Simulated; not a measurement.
# C4H12N2 (1,2-diamino-2-methylpropane): PBE0/6-31G(d) (spherical functions)

Aim: the electronic atomisation energy of C4H12N2 (1,2-diamino-2-methylpropane) at PBE0/6-31G* (spherical functions), from 4 runs. 

Program for the calculation: unnamed code.

21 further runs of the same task are left out: 21 set aside as unsound or not needed. Runs told in other sessions of the task aren't counted.

## (1) The molecule

C4H12N2: 18 atoms, total charge 0, spin state singlet. As SMILES, `CC(C)(N)CN`. The coordinates come from a PBE0-D4/def2-TZVP relaxation. This is one conformer, not always the lowest.

Some bond lengths: C1–C2 1.521 Å, C2–C3 1.526 Å, C2–N4 1.464 Å, C2–C5 1.539 Å, C5–N6 1.446 Å, C1–H7 1.091 Å, C1–H8 1.094 Å, C1–H9 1.093 Å, C3–H10 1.094 Å, C3–H11 1.094 Å, C3–H12 1.094 Å, N4–H13 1.014 Å, N4–H14 1.013 Å, C5–H15 1.098 Å, C5–H16 1.094 Å, N6–H17 1.012 Å. Some angles: C1–C2–C3 109.9°, C1–C2–N4 107.8°, C1–C2–C5 110.9°, C3–C2–N4 112.7°, C3–C2–C5 108.7°, N4–C2–C5 106.8°, C2–C5–N6 116.5°, C2–C1–H7 110.9°, C2–C1–H8 110.7°, C2–C1–H9 110.9°.

## (2) A single-point energy at PBE0/6-31G(d) (spherical functions)

The input, in.yaml:

```yaml
crystal:
  periodic: [false, false, false]
  atoms:
    - {symbol: C, position_ang: [0.301270, -1.355490, 0.576760]}
    - {symbol: C, position_ang: [0.161200, -0.068200, -0.220300]}
    - {symbol: C, position_ang: [1.533350, 0.400300, -0.697460]}
    - {symbol: "N", position_ang: [-0.763140, -0.324680, -1.326430]}
    - {symbol: C, position_ang: [-0.469870, 1.043080, 0.637610]}
    - {symbol: "N", position_ang: [-1.790700, 0.780650, 1.164300]}
    - {symbol: H, position_ang: [-0.674710, -1.717820, 0.904560]}
    - {symbol: H, position_ang: [0.762010, -2.139460, -0.031720]}
    - {symbol: H, position_ang: [0.933180, -1.203010, 1.455020]}
    - {symbol: H, position_ang: [2.209070, 0.588530, 0.142120]}
    - {symbol: H, position_ang: [1.998060, -0.351650, -1.341370]}
    - {symbol: H, position_ang: [1.446640, 1.328390, -1.270830]}
    - {symbol: H, position_ang: [-0.761280, 0.458290, -1.971340]}
    - {symbol: H, position_ang: [-0.469550, -1.138890, -1.853300]}
    - {symbol: H, position_ang: [-0.519110, 1.947970, 0.017280]}
    - {symbol: H, position_ang: [0.204060, 1.280450, 1.466690]}
    - {symbol: H, position_ang: [-1.747850, 0.108200, 1.919160]}
    - {symbol: H, position_ang: [-2.352570, 0.363330, 0.429290]}
basis:
  gaussian: {orbitals: 6-31G_st_-spherical.json}
hamiltonian: {xc: {name: PBE0}}
output: {orbitals: {seedname: orbitals}}
accuracy: high
```

The basis set 6-31G* is read from a file made from the Basis Set Exchange's data (not shown).

The run is started by

```bash
dft run in.yaml --threads 1 --pin off --max-ram 3480MiB --events-out events.jsonl --progress --plain --runs-dir runs
```

Standard output:

```text
Warning: RAYON_NUM_THREADS=1 ignored (pool sized by the plan → 1); use --threads N
Functional definition: PBE0
  name "PBE0"
  parameter a = 0.25
  parameter kappa = 0.804
  parameter beta = 0.06672455060314922
  exchange = (1 - a)*pbe_x(kappa = kappa, mu = beta*pi^2/3) + a*exact_x
  correlation = pbe_c(beta = beta)
2838 factors; integrals over basis functions are off by at most 3.5e-9 eV
mean field evaluation 1: about -7304.1389 eV, gradient 6.8e1 eV
mean field evaluation 2: about -7300.7603 eV, gradient 7.8e1 eV
mean field evaluation 4: about -7314.3814 eV, gradient 2.3e0 eV
mean field evaluation 8: about -7314.8847 eV, gradient 2.9e-1 eV
mean field evaluation 16: about -7314.8849 eV, gradient 1.1e-4 eV
mean field -7314.88487253 eV, -268.8170608584 hartree, gradient 9.3e-8 eV, S^2 0.000000; 0 other end points of the search recorded, 0 dependent functions left out
reference -7314.88487459 eV, -268.8170609340 hartree; 25, 25 occupied and 83, 83 virtual orbitals, 2838 factors
Total energy: -7314.88487459 eV, -268.8170609340 hartree
```

Run time: 16 s. Hardware: 1 thread of Arm Neoverse V2, shared host; peak memory 0.48 GiB.

## (3) The C atom, same level

The input, run.yaml:

```yaml
basis:
  gaussian:
    orbitals: 6-31G_st_-spherical.json
crystal:
  periodic: [false, false, false]
  atoms:
    - {symbol: C, position_ang: [0.000000, 0.000000, 0.000000]}
magnetization:
  spin_polarized: true
  initial_magnetization: 2
hamiltonian:
  xc: {name: PBE0}
accuracy: high
```

The basis set 6-31G* is read from a file made from the Basis Set Exchange's data (not shown).

Run the same way, it converges to -37.79246 Eh (log not shown).

## (4) The H atom at the same level

The input, input.yaml:

```yaml
crystal:
  periodic: [false, false, false]
  atoms:
    - symbol: H
      position_ang: [0.000000, 0.000000, 0.000000]
basis:
  gaussian: {orbitals: "6-31G*"}
magnetization: {spin_polarized: true, initial_magnetization: 1}
hamiltonian: {xc: {name: PBE0}}
accuracy: high
```

Run the same way, it converges to -0.49911 Eh (log not shown).

## (5) The N atom

The input, molecule.yaml:

```yaml
crystal:
  periodic: [false, false, false]
  atoms:
    - symbol: N
      position_ang: [0.000000, 0.000000, 0.000000]
basis:
  gaussian: {orbitals: 6-31G_st_-spherical.json}
magnetization: {spin_polarized: true, initial_magnetization: 3}
hamiltonian: {xc: pbe0}
accuracy: high
```

The basis set 6-31G* is read from a file made from the Basis Set Exchange's data (not shown).

Run the same way, it converges to -54.52448 Eh (log not shown).

## (6) Summary of results

Level: PBE0/6-31G* (spherical functions).

| quantity | value |
| --- | --- |
| molecule: total energy | -268.81706 Eh |
| molecule: HOMO energy | -6.22 eV |
| molecule: LUMO energy | 2.12 eV |
| molecule: HOMO–LUMO gap | 8.34 eV |
| C atom: total energy | -37.79246 Eh |
| C atom: ⟨S²⟩ | 2.002 |
| H atom: total energy | -0.49911 Eh |
| H atom: ⟨S²⟩ | 0.750 |
| N atom: total energy | -54.52448 Eh |
| N atom: ⟨S²⟩ | 3.752 |
| electronic atomisation energy | 70.993 eV |

What this shows: Taking the molecule apart into free atoms costs 70.99 eV (6850 kJ/mol), before zero-point energy and without spin-orbit coupling.
